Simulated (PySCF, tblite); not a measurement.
# C₂H₁₀AsGa₂O radical, an adsorbate on a surface model (Ga-backed As): infrared bands and interaction energy, part 2 of 3

tblite 0.8.0 and PySCF 2.14.0. Atoms count from 0, parts from 1. The steps go on from the part before.

## 5. Counterpoise and decomposition: PBE0-D3(BJ)/def2-SVP

Job settings and geometry (Å):

```
{"job": {"kind": "inter", "xc": "PBE0", "basis": "def2-SVP", "disp": "d3bj", "pairs": false}, "charge": 0, "multiplicity": 2, "parts": [{"atoms": "0-6", "charge": 0, "multiplicity": 2}, {"atoms": "7-15", "charge": 0, "multiplicity": 1}]}
Ga     1.020928     2.168371     1.273040
As    -0.043727     0.016926     1.511247
Ga    -1.980899     1.250767     0.771107
H      1.769394     2.528412    -0.071339
H      1.249750     3.080560     2.543384
H     -3.025540     1.789322     1.828774
H     -2.369826     1.248269    -0.759245
C     -0.156590     5.358144    -0.505451
C     -0.951371     4.081492    -0.601287
O     -0.926108     3.347104     0.636216
H     -0.576685     6.041235     0.250531
H     -0.175940     5.882882    -1.471910
H      0.892023     5.148622    -0.247611
H     -0.525975     3.392244    -1.343295
H     -2.003587     4.262696    -0.873861
H     -1.238701     3.902456     1.365372
```

Method: PBE0-D3(BJ)/def2-SVP interaction energy, counterpoise and uncorrected, gas phase.

What it wrote:

```text
part 1, own basis, geometry of the cluster
coarse grid: 32056 points
cycle   1  E = -6086.3623941975  dE = -1.732e+00  |g| = 4.405e-01  |ddm| = 1.906e+00
cycle   2  E = -6086.3268797909  dE =  3.551e-02  |g| = 5.595e-01  |ddm| = 6.891e-01
cycle   3  E = -6086.4152925090  dE = -8.841e-02  |g| = 5.061e-02  |ddm| = 4.620e-01
cycle   4  E = -6086.4163815271  dE = -1.089e-03  |g| = 1.572e-02  |ddm| = 7.328e-02
cycle   5  E = -6086.4165356899  dE = -1.542e-04  |g| = 3.665e-03  |ddm| = 3.197e-02
cycle   6  E = -6086.4165509697  dE = -1.528e-05  |g| = 8.560e-04  |ddm| = 8.469e-03
cycle   7  E = -6086.4165523559  dE = -1.386e-06  |g| = 3.005e-04  |ddm| = 2.879e-03
final grid: 61144 points
cycle   8  E = -6086.4165317359  dE = -2.091e-07  |g| = 2.528e-04  |ddm| = 1.190e-03
cycle   9  E = -6086.4165317729  dE = -3.700e-08  |g| = 2.968e-04  |ddm| = 9.573e-04
cycle  10  E = -6086.4165318348  dE = -6.188e-08  |g| = 6.166e-05  |ddm| = 4.688e-04
cycle  11  E = -6086.4165318434  dE = -8.631e-09  |g| = 4.188e-05  |ddm| = 1.798e-04
cycle  12  E = -6086.4165318479  dE = -4.461e-09  |g| = 2.083e-05  |ddm| = 1.982e-04
cycle  13  E = -6086.4165318483  dE = -4.693e-10  |g| = 2.390e-06  |ddm| = 5.161e-05
converged SCF energy = -6086.4165318483

part 2, own basis, geometry of the cluster
coarse grid: 6984 points
cycle   1  E = -154.6401591506  dE =  1.087e-01  |g| = 6.058e-01  |ddm| = 2.689e+00
cycle   2  E = -154.5842185514  dE =  5.594e-02  |g| = 8.220e-01  |ddm| = 1.265e+00
cycle   3  E = -154.7121542552  dE = -1.279e-01  |g| = 5.988e-02  |ddm| = 7.889e-01
cycle   4  E = -154.7128169784  dE = -6.627e-04  |g| = 2.508e-02  |ddm| = 6.623e-02
cycle   5  E = -154.7129733565  dE = -1.564e-04  |g| = 3.613e-03  |ddm| = 2.404e-02
cycle   6  E = -154.7129762442  dE = -2.888e-06  |g| = 3.826e-04  |ddm| = 3.661e-03
final grid: 65856 points
cycle   7  E = -154.7406176843  dE = -1.368e-05  |g| = 7.935e-03  |ddm| = 1.728e-02
cycle   8  E = -154.7406066532  dE =  1.103e-05  |g| = 1.090e-02  |ddm| = 1.400e-02
cycle   9  E = -154.7406314480  dE = -2.479e-05  |g| = 6.897e-04  |ddm| = 8.099e-03
cycle  10  E = -154.7406315507  dE = -1.027e-07  |g| = 1.084e-04  |ddm| = 7.239e-04
cycle  11  E = -154.7406315531  dE = -2.471e-09  |g| = 1.088e-05  |ddm| = 9.182e-05
cycle  12  E = -154.7406315532  dE = -2.694e-11  |g| = 1.128e-06  |ddm| = 1.428e-05
converged SCF energy = -154.7406315532

part 1, own basis, relaxed alone
coarse grid: 32056 points
cycle   1  E = -6086.3653468904  dE = -1.721e+00  |g| = 4.407e-01  |ddm| = 1.912e+00
cycle   2  E = -6086.3362750276  dE =  2.907e-02  |g| = 5.518e-01  |ddm| = 6.765e-01
cycle   3  E = -6086.4183597544  dE = -8.208e-02  |g| = 4.322e-02  |ddm| = 4.287e-01
cycle   4  E = -6086.4189937613  dE = -6.340e-04  |g| = 1.384e-02  |ddm| = 5.258e-02
cycle   5  E = -6086.4190956410  dE = -1.019e-04  |g| = 3.777e-03  |ddm| = 2.792e-02
cycle   6  E = -6086.4191098337  dE = -1.419e-05  |g| = 8.192e-04  |ddm| = 8.473e-03
cycle   7  E = -6086.4191109047  dE = -1.071e-06  |g| = 2.563e-04  |ddm| = 2.621e-03
final grid: 61144 points
cycle   8  E = -6086.4190900799  dE = -1.251e-07  |g| = 2.240e-04  |ddm| = 1.011e-03
cycle   9  E = -6086.4190900958  dE = -1.596e-08  |g| = 2.638e-04  |ddm| = 7.780e-04
cycle  10  E = -6086.4190901360  dE = -4.017e-08  |g| = 4.088e-05  |ddm| = 3.697e-04
cycle  11  E = -6086.4190901391  dE = -3.150e-09  |g| = 2.536e-05  |ddm| = 1.115e-04
cycle  12  E = -6086.4190901405  dE = -1.371e-09  |g| = 1.247e-05  |ddm| = 1.092e-04
cycle  13  E = -6086.4190901406  dE = -1.010e-10  |g| = 1.645e-06  |ddm| = 2.588e-05
converged SCF energy = -6086.4190901406

part 2, own basis, relaxed alone
coarse grid: 6984 points
cycle   1  E = -154.6454381425  dE =  1.388e-01  |g| = 5.931e-01  |ddm| = 2.700e+00
cycle   2  E = -154.5973827895  dE =  4.806e-02  |g| = 7.877e-01  |ddm| = 1.243e+00
cycle   3  E = -154.7144237892  dE = -1.170e-01  |g| = 5.678e-02  |ddm| = 7.686e-01
cycle   4  E = -154.7150056366  dE = -5.818e-04  |g| = 2.368e-02  |ddm| = 6.238e-02
cycle   5  E = -154.7151442457  dE = -1.386e-04  |g| = 3.579e-03  |ddm| = 2.294e-02
cycle   6  E = -154.7151471163  dE = -2.871e-06  |g| = 3.784e-04  |ddm| = 3.556e-03
final grid: 65856 points
cycle   7  E = -154.7423159518  dE = -1.369e-05  |g| = 7.538e-03  |ddm| = 1.785e-02
cycle   8  E = -154.7423069955  dE =  8.956e-06  |g| = 1.012e-02  |ddm| = 1.315e-02
cycle   9  E = -154.7423284127  dE = -2.142e-05  |g| = 6.252e-04  |ddm| = 7.599e-03
cycle  10  E = -154.7423284967  dE = -8.403e-08  |g| = 9.872e-05  |ddm| = 6.615e-04
cycle  11  E = -154.7423284987  dE = -2.019e-09  |g| = 1.039e-05  |ddm| = 8.654e-05
cycle  12  E = -154.7423284988  dE = -2.595e-11  |g| = 1.304e-06  |ddm| = 1.370e-05
converged SCF energy = -154.7423284988

cluster
final grid: 127000 points
cycle   1  E = -6241.1936549384  dE = -3.971e-02  |g| = 8.717e-02  |ddm| = 6.606e-01
cycle   2  E = -6241.1899534889  dE =  3.701e-03  |g| = 1.327e-01  |ddm| = 2.273e-01
cycle   3  E = -6241.1975286548  dE = -7.575e-03  |g| = 9.386e-03  |ddm| = 1.270e-01
cycle   4  E = -6241.1975609718  dE = -3.232e-05  |g| = 3.663e-03  |ddm| = 1.074e-02
cycle   5  E = -6241.1975690745  dE = -8.103e-06  |g| = 1.192e-03  |ddm| = 5.619e-03
cycle   6  E = -6241.1975698110  dE = -7.365e-07  |g| = 3.234e-04  |ddm| = 1.530e-03
cycle   7  E = -6241.1975698594  dE = -4.839e-08  |g| = 1.043e-04  |ddm| = 4.277e-04
cycle   8  E = -6241.1975698724  dE = -1.301e-08  |g| = 4.733e-05  |ddm| = 2.561e-04
cycle   9  E = -6241.1975698758  dE = -3.439e-09  |g| = 1.645e-05  |ddm| = 1.456e-04
cycle  10  E = -6241.1975698763  dE = -4.911e-10  |g| = 7.022e-06  |ddm| = 5.714e-05
converged SCF energy = -6241.1975698763

part 1 in the basis of the cluster
final grid: 127000 points
cycle   1  E = -6086.4171783600  dE = -6.708e-04  |g| = 1.143e-03  |ddm| = 9.215e-02
cycle   2  E = -6086.4171792951  dE = -9.351e-07  |g| = 8.460e-04  |ddm| = 4.919e-03
cycle   3  E = -6086.4171797350  dE = -4.399e-07  |g| = 4.146e-04  |ddm| = 1.939e-03
cycle   4  E = -6086.4171798468  dE = -1.117e-07  |g| = 1.326e-04  |ddm| = 6.453e-04
cycle   5  E = -6086.4171798507  dE = -3.911e-09  |g| = 1.436e-05  |ddm| = 7.631e-05
cycle   6  E = -6086.4171798508  dE = -9.550e-11  |g| = 6.374e-06  |ddm| = 2.487e-05
converged SCF energy = -6086.4171798508

part 2 in the basis of the cluster
final grid: 127000 points
cycle   1  E = -154.7488331859  dE = -8.201e-03  |g| = 3.708e-02  |ddm| = 7.589e-01
cycle   2  E = -154.7486908906  dE =  1.423e-04  |g| = 4.993e-02  |ddm| = 7.589e-02
cycle   3  E = -154.7491553365  dE = -4.644e-04  |g| = 4.180e-03  |ddm| = 4.822e-02
cycle   4  E = -154.7491580947  dE = -2.758e-06  |g| = 2.054e-03  |ddm| = 5.359e-03
cycle   5  E = -154.7491591841  dE = -1.089e-06  |g| = 7.488e-05  |ddm| = 2.002e-03
cycle   6  E = -154.7491591857  dE = -1.586e-09  |g| = 2.024e-05  |ddm| = 1.219e-04
cycle   7  E = -154.7491591858  dE = -1.168e-10  |g| = 3.560e-06  |ddm| = 3.257e-05
converged SCF energy = -154.7491591858

Interaction energy (kcal/mol)
  counterpoise      -23.045
  uncorrected       -28.818
  dispersion part    -3.447
  deformation         2.626
  binding           -20.419

Decomposition of the uncorrected value (kcal/mol)
  electrostatic     -40.705
  Pauli              42.709
  orbital           -27.375
  dispersion         -3.447

Charge of each part in the cluster: -0.146 0.146
```

Wall time 95 s (1 thread of Intel Xeon Platinum 8488C, shared host); peak memory 0.64 GiB.

Contacts at this geometry (a selection, picked against the atoms' radii; other short pairs can be missing):

| atoms | distance (Å) | kind (by distance and angle) | angle (°) |
| --- | --- | --- | --- |
| Ga2···O9 | 2.35 | inside the van der Waals sum | – |
| Ga0···O9 | 2.36 | inside the van der Waals sum | – |

The decomposition goes in steps from the parts' own densities: electrostatics between them unchanged, then the rise on making their orbitals orthogonal (called Pauli here; it holds the exchange-correlation between the parts too, so it can be small or negative at long range), then orbital relaxation, then the dispersion term. Charges of the parts share the cluster's density out in proportion to the parts' own densities.

The SCF energies in the log hold no dispersion term; the tabulated energies do.

The parts:

| part | SMILES | deformation (kcal/mol) | HOMO alone (eV) | charge in the cluster (e) |
| --- | --- | --- | --- | --- |
| 1 | [GaH2][As][GaH2] | 1.56 | -6.54 | -0.146 |
| 2 | CCO | 1.07 | -7.59 | 0.146 |

## 6. Counterpoise and decomposition: wB97X-D3(BJ)/jun-cc-pV(D+d)Z As:def2-SVP Ga:def2-SVP

Settings changed since step 5:

```diff
@@ -1,2 +1,2 @@
-{"job": {"kind": "inter", "xc": "PBE0", "basis": "def2-SVP", "disp": "d3bj", "pairs": false}, "charge": 0, "multiplicity": 2, "parts": [{"atoms": "0-6", "charge": 0, "multiplicity": 2}, {"atoms": "7-15", "charge": 0, "multiplicity": 1}]}
+{"job": {"kind": "inter", "xc": "wB97X-D3(BJ)", "basis": {"default": "jun-cc-pV(D+d)Z", "As": "def2-SVP", "Ga": "def2-SVP"}}, "charge": 0, "multiplicity": 2, "parts": [{"atoms": "0-6", "charge": 0, "multiplicity": 2}, {"atoms": "7-15", "charge": 0, "multiplicity": 1}]}
 Ga     1.020928     2.168371     1.273040
```

With the program's defaults for keys left out, this is: wB97X-D3(BJ)/jun-cc-pV(D+d)Z As:def2-SVP Ga:def2-SVP interaction energy, counterpoise and uncorrected, gas phase.

What it wrote:

```text
part 1, own basis, geometry of the cluster
coarse grid: 32056 points
cycle   1  E = -6086.9769618885  dE = -1.822e+00  |g| = 4.202e-01  |ddm| = 1.869e+00
cycle   2  E = -6086.9982622822  dE = -2.130e-02  |g| = 4.249e-01  |ddm| = 5.513e-01
cycle   3  E = -6087.0415657169  dE = -4.330e-02  |g| = 3.149e-02  |ddm| = 2.497e-01
cycle   4  E = -6087.0426720628  dE = -1.106e-03  |g| = 1.356e-02  |ddm| = 6.275e-02
cycle   5  E = -6087.0429286931  dE = -2.566e-04  |g| = 3.171e-03  |ddm| = 2.843e-02
cycle   6  E = -6087.0429557684  dE = -2.708e-05  |g| = 1.730e-03  |ddm| = 9.985e-03
cycle   7  E = -6087.0429607130  dE = -4.945e-06  |g| = 7.025e-04  |ddm| = 4.111e-03
final grid: 61144 points
cycle   8  E = -6087.0429265326  dE = -1.013e-06  |g| = 4.780e-04  |ddm| = 1.756e-03
cycle   9  E = -6087.0429269116  dE = -3.790e-07  |g| = 3.575e-04  |ddm| = 1.087e-03
cycle  10  E = -6087.0429270293  dE = -1.177e-07  |g| = 1.759e-04  |ddm| = 4.514e-04
cycle  11  E = -6087.0429271827  dE = -1.535e-07  |g| = 4.037e-05  |ddm| = 1.180e-03
cycle  12  E = -6087.0429271883  dE = -5.593e-09  |g| = 2.451e-05  |ddm| = 1.376e-04
cycle  13  E = -6087.0429271912  dE = -2.886e-09  |g| = 1.748e-05  |ddm| = 1.101e-04
cycle  14  E = -6087.0429271920  dE = -7.713e-10  |g| = 4.186e-06  |ddm| = 6.682e-05
converged SCF energy = -6087.0429271920

part 2, own basis, geometry of the cluster
coarse grid: 6984 points
cycle   1  E = -155.0400875808  dE =  2.027e-01  |g| = 5.494e-01  |ddm| = 2.566e+00
cycle   2  E = -155.0413436116  dE = -1.256e-03  |g| = 5.807e-01  |ddm| = 1.101e+00
cycle   3  E = -155.1009357301  dE = -5.959e-02  |g| = 3.436e-02  |ddm| = 4.831e-01
cycle   4  E = -155.1012089649  dE = -2.732e-04  |g| = 1.062e-02  |ddm| = 4.698e-02
cycle   5  E = -155.1012391164  dE = -3.015e-05  |g| = 3.463e-03  |ddm| = 1.728e-02
cycle   6  E = -155.1012422684  dE = -3.152e-06  |g| = 4.115e-04  |ddm| = 4.753e-03
final grid: 65856 points
cycle   7  E = -155.1076604043  dE = -1.276e-05  |g| = 4.214e-03  |ddm| = 1.471e-02
cycle   8  E = -155.1076606879  dE = -2.837e-07  |g| = 4.350e-03  |ddm| = 5.895e-03
cycle   9  E = -155.1076642038  dE = -3.516e-06  |g| = 3.065e-04  |ddm| = 3.060e-03
cycle  10  E = -155.1076642246  dE = -2.085e-08  |g| = 1.157e-04  |ddm| = 3.410e-04
cycle  11  E = -155.1076642283  dE = -3.684e-09  |g| = 1.100e-05  |ddm| = 1.872e-04
cycle  12  E = -155.1076642284  dE = -9.192e-11  |g| = 3.298e-06  |ddm| = 4.086e-05
converged SCF energy = -155.1076642284

part 1, own basis, relaxed alone
coarse grid: 32056 points
cycle   1  E = -6086.9817296412  dE = -1.813e+00  |g| = 4.186e-01  |ddm| = 1.874e+00
cycle   2  E = -6087.0041113182  dE = -2.238e-02  |g| = 4.201e-01  |ddm| = 5.359e-01
cycle   3  E = -6087.0448963707  dE = -4.079e-02  |g| = 3.056e-02  |ddm| = 2.347e-01
cycle   4  E = -6087.0460058604  dE = -1.109e-03  |g| = 1.259e-02  |ddm| = 6.345e-02
cycle   5  E = -6087.0462477523  dE = -2.419e-04  |g| = 3.066e-03  |ddm| = 2.791e-02
cycle   6  E = -6087.0462725368  dE = -2.478e-05  |g| = 1.644e-03  |ddm| = 9.630e-03
cycle   7  E = -6087.0462768107  dE = -4.274e-06  |g| = 6.710e-04  |ddm| = 3.908e-03
final grid: 61144 points
cycle   8  E = -6087.0462254343  dE = -7.962e-07  |g| = 4.643e-04  |ddm| = 1.625e-03
cycle   9  E = -6087.0462257069  dE = -2.727e-07  |g| = 3.555e-04  |ddm| = 9.647e-04
cycle  10  E = -6087.0462257879  dE = -8.096e-08  |g| = 1.448e-04  |ddm| = 3.775e-04
cycle  11  E = -6087.0462258787  dE = -9.081e-08  |g| = 3.072e-05  |ddm| = 9.098e-04
cycle  12  E = -6087.0462258812  dE = -2.510e-09  |g| = 1.833e-05  |ddm| = 9.208e-05
cycle  13  E = -6087.0462258823  dE = -1.061e-09  |g| = 1.231e-05  |ddm| = 5.374e-05
cycle  14  E = -6087.0462258830  dE = -7.094e-10  |g| = 4.099e-06  |ddm| = 6.148e-05
converged SCF energy = -6087.0462258830

part 2, own basis, relaxed alone
coarse grid: 6984 points
cycle   1  E = -155.0445092551  dE =  2.407e-01  |g| = 5.345e-01  |ddm| = 2.572e+00
cycle   2  E = -155.0494362215  dE = -4.927e-03  |g| = 5.466e-01  |ddm| = 1.055e+00
cycle   3  E = -155.1016841185  dE = -5.225e-02  |g| = 3.545e-02  |ddm| = 4.550e-01
cycle   4  E = -155.1019622468  dE = -2.781e-04  |g| = 1.078e-02  |ddm| = 4.647e-02
cycle   5  E = -155.1019927854  dE = -3.054e-05  |g| = 3.482e-03  |ddm| = 1.733e-02
cycle   6  E = -155.1019959369  dE = -3.151e-06  |g| = 3.948e-04  |ddm| = 4.687e-03
final grid: 65856 points
cycle   7  E = -155.1080483170  dE = -1.275e-05  |g| = 3.955e-03  |ddm| = 1.436e-02
cycle   8  E = -155.1080487437  dE = -4.267e-07  |g| = 3.988e-03  |ddm| = 5.374e-03
cycle   9  E = -155.1080516922  dE = -2.948e-06  |g| = 2.863e-04  |ddm| = 2.831e-03
cycle  10  E = -155.1080517101  dE = -1.791e-08  |g| = 1.154e-04  |ddm| = 3.309e-04
cycle  11  E = -155.1080517137  dE = -3.606e-09  |g| = 1.024e-05  |ddm| = 1.826e-04
cycle  12  E = -155.1080517138  dE = -8.848e-11  |g| = 3.130e-06  |ddm| = 4.013e-05
converged SCF energy = -155.1080517138

cluster
final grid: 127000 points
cycle   1  E = -6242.1771596317  dE = -3.104e-02  |g| = 7.306e-02  |ddm| = 7.122e-01
cycle   2  E = -6242.1798321979  dE = -2.673e-03  |g| = 6.464e-02  |ddm| = 1.730e-01
cycle   3  E = -6242.1815098033  dE = -1.678e-03  |g| = 1.382e-02  |ddm| = 5.663e-02
cycle   4  E = -6242.1817608400  dE = -2.510e-04  |g| = 3.864e-03  |ddm| = 4.600e-02
cycle   5  E = -6242.1817799762  dE = -1.914e-05  |g| = 1.241e-03  |ddm| = 1.019e-02
cycle   6  E = -6242.1817836658  dE = -3.690e-06  |g| = 4.613e-04  |ddm| = 5.564e-03
cycle   7  E = -6242.1817842428  dE = -5.770e-07  |g| = 1.708e-04  |ddm| = 2.419e-03
cycle   8  E = -6242.1817843001  dE = -5.734e-08  |g| = 9.791e-05  |ddm| = 6.398e-04
cycle   9  E = -6242.1817843181  dE = -1.801e-08  |g| = 3.827e-05  |ddm| = 3.097e-04
cycle  10  E = -6242.1817843263  dE = -8.203e-09  |g| = 2.277e-05  |ddm| = 1.832e-04
cycle  11  E = -6242.1817843304  dE = -4.026e-09  |g| = 1.244e-05  |ddm| = 1.524e-04
cycle  12  E = -6242.1817843315  dE = -1.174e-09  |g| = 4.784e-06  |ddm| = 1.044e-04
cycle  13  E = -6242.1817843316  dE = -1.110e-10  |g| = 2.140e-06  |ddm| = 2.739e-05
converged SCF energy = -6242.1817843316

part 1 in the basis of the cluster
final grid: 127000 points
cycle   1  E = -6087.0442049319  dE = -1.297e-03  |g| = 4.039e-03  |ddm| = 3.694e-01
cycle   2  E = -6087.0442287057  dE = -2.377e-05  |g| = 1.026e-03  |ddm| = 5.650e-02
cycle   3  E = -6087.0442303278  dE = -1.622e-06  |g| = 6.437e-04  |ddm| = 1.285e-02
cycle   4  E = -6087.0442304842  dE = -1.564e-07  |g| = 1.108e-04  |ddm| = 1.721e-03
cycle   5  E = -6087.0442304994  dE = -1.527e-08  |g| = 4.304e-05  |ddm| = 6.720e-04
cycle   6  E = -6087.0442305014  dE = -1.982e-09  |g| = 2.003e-05  |ddm| = 1.332e-04
cycle   7  E = -6087.0442305018  dE = -3.456e-10  |g| = 7.724e-06  |ddm| = 3.364e-05
converged SCF energy = -6087.0442305018

part 2 in the basis of the cluster
final grid: 127000 points
cycle   1  E = -155.1088390241  dE = -1.176e-03  |g| = 8.193e-03  |ddm| = 8.848e-01
cycle   2  E = -155.1088728296  dE = -3.381e-05  |g| = 2.206e-03  |ddm| = 1.457e-01
cycle   3  E = -155.1088746867  dE = -1.857e-06  |g| = 1.811e-03  |ddm| = 3.054e-02
cycle   4  E = -155.1088753385  dE = -6.518e-07  |g| = 2.714e-04  |ddm| = 3.828e-03
cycle   5  E = -155.1088753653  dE = -2.676e-08  |g| = 6.520e-05  |ddm| = 1.395e-03
cycle   6  E = -155.1088753673  dE = -2.028e-09  |g| = 1.996e-05  |ddm| = 3.992e-04
cycle   7  E = -155.1088753674  dE = -1.359e-10  |g| = 4.113e-06  |ddm| = 5.683e-05
converged SCF energy = -155.1088753674

Interaction energy (kcal/mol)
  counterpoise      -24.657
  uncorrected       -26.248
  dispersion part    -6.661
  deformation         1.630
  binding           -23.028

Decomposition of the uncorrected value (kcal/mol)
  electrostatic     -54.156
  Pauli              56.947
  orbital           -22.377
  dispersion         -6.661

Charge of each part in the cluster: -0.137 0.137
```

Run time: 2.2 min. Hardware: 1 thread of Intel Xeon Platinum 8488C, shared host; peak memory 0.64 GiB.

Counterpoise interaction energy: -24.66 kcal/mol.

(Part 2 of 3 ends here.)
